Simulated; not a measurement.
This script for a ladder of methods at one geometry of B₂FH₃N, SMILES [BH]NBF with the program's Python interface holds a mistake.

The script, `run_methods.py`:
```python
from pathlib import Path

import dft as az
import numpy as np

geometry_ang = [
    ("B", (1.4633, -0.127, -0.4791)),
    ("N", (0.0824, -0.7665, -0.4208)),
    ("B", (-0.9163, 0.3134, -0.0237)),
    ("F", (-1.2674, 1.3586, -0.9587)),
    ("H", (1.9358, 0.3858, 0.477)),
    ("H", (0.111, -1.4668, 0.3541)),
    ("H", (-1.4087, 0.3027, 1.0512)),
]
b2fh3n = az.Crystal.molecule()
for symbol, xyz in geometry_ang:
    b2fh3n = b2fh3n.atom(symbol, xyz)

base = (
    b2fh3n.calculation()
    .basis(gaussian="cc-pVDZ")
    .spin("collinear", total=1)
)

print("functional    E (Ha)        dipole (D)   HOMO (eV)  LUMO (eV)")
for name in ["revpbe", "lc_wpbe", "lda", "b3lyp"]:
    report = base.functional(name).forces().orbitals().run(threads=1, backend="cpu", runs_dir="runs").report
    lines = Path(report["orbitals_path"]).read_text().splitlines()
    field_of = lambda key: [line.split("=")[1].strip() for line in lines if line.startswith(key)]
    orbitals = [(27.211386 * float(e), s, float(n)) for e, s, n in zip(field_of("Ene="), field_of("Spin="), field_of("Occup="))]
    homo = max(e for e, _, n in orbitals if n > 0.5)
    lumo = min(e for e, _, n in orbitals if n < 0.5)
    dipole = 4.803205 * np.linalg.norm(report["charge_distribution"]["dipole_moment_e_ang"])
    print(f"{name:10s} {report['free_energy'] / 27.211386246:14.6f} {dipole:9.3f} {homo:11.3f} {lumo:10.3f}")
```

```console
$ python run_methods.py
functional    E (Ha)        dipole (D)   HOMO (eV)  LUMO (eV)
Traceback (most recent call last):
  File "run_methods.py", line 34, in <module>
    print(f"{name:10s} {report['free_energy'] / 27.211386246:14.6f} {dipole:9.3f} {homo:11.3f} {lumo:10.3f}")
                        ~~~~~~^^^^^^^^^^^^^^^
KeyError: 'free_energy'
$ echo $?
1
```

What is wrong, and how is it mended?

The fault: the report has no such key (the free energy stands under free_energy_ev). The correction:

```diff
--- before
+++ after
@@ -33,3 +33,3 @@
     dipole = 4.803205 * np.linalg.norm(report["charge_distribution"]["dipole_moment_e_ang"])
-    print(f"{name:10s} {report['free_energy'] / 27.211386246:14.6f} {dipole:9.3f} {homo:11.3f} {lumo:10.3f}")
+    print(f"{name:10s} {report['free_energy_ev'] / 27.211386246:14.6f} {dipole:9.3f} {homo:11.3f} {lumo:10.3f}")
```

With that change:

```console
$ python run_methods.py
functional    E (Ha)        dipole (D)   HOMO (eV)  LUMO (eV)
revpbe        -206.024477     2.542      -4.384     -3.113
lc_wpbe       -205.950401     2.743      -8.525      0.273
lda           -204.403942     2.707      -4.290     -3.495
b3lyp         -206.096729     2.688      -5.424     -2.315
```

What to keep in mind:
- Total energies depend on the basis set; only differences at equal settings carry meaning.
- The geometry is a force-field or estimated start, not a minimum of this method, and the basis set is short of its limit. A lower total doesn't mark the better method: functionals have no common bound, and MP2 and coupled cluster aren't variational.
- The run takes the species as open-shell (spin multiplicity 2), which needn't be its ground state.
- b3lyp holds the VWN-RPA fit, as in Gaussian; the form of ORCA and Turbomole is b3lyp5.
- Levels such as HOMO and LUMO are orbital energies: with these approximate functionals they aren't the ionisation energy and electron affinity, and their gap isn't the fundamental gap.
- Wall time of the script: 19 s on 1 thread of Intel(R) Xeon(R) Platinum 8259CL CPU @ 2.50GHz (Skylake/Cascade Lake), with other jobs on the host, peak memory 0.24 GiB.
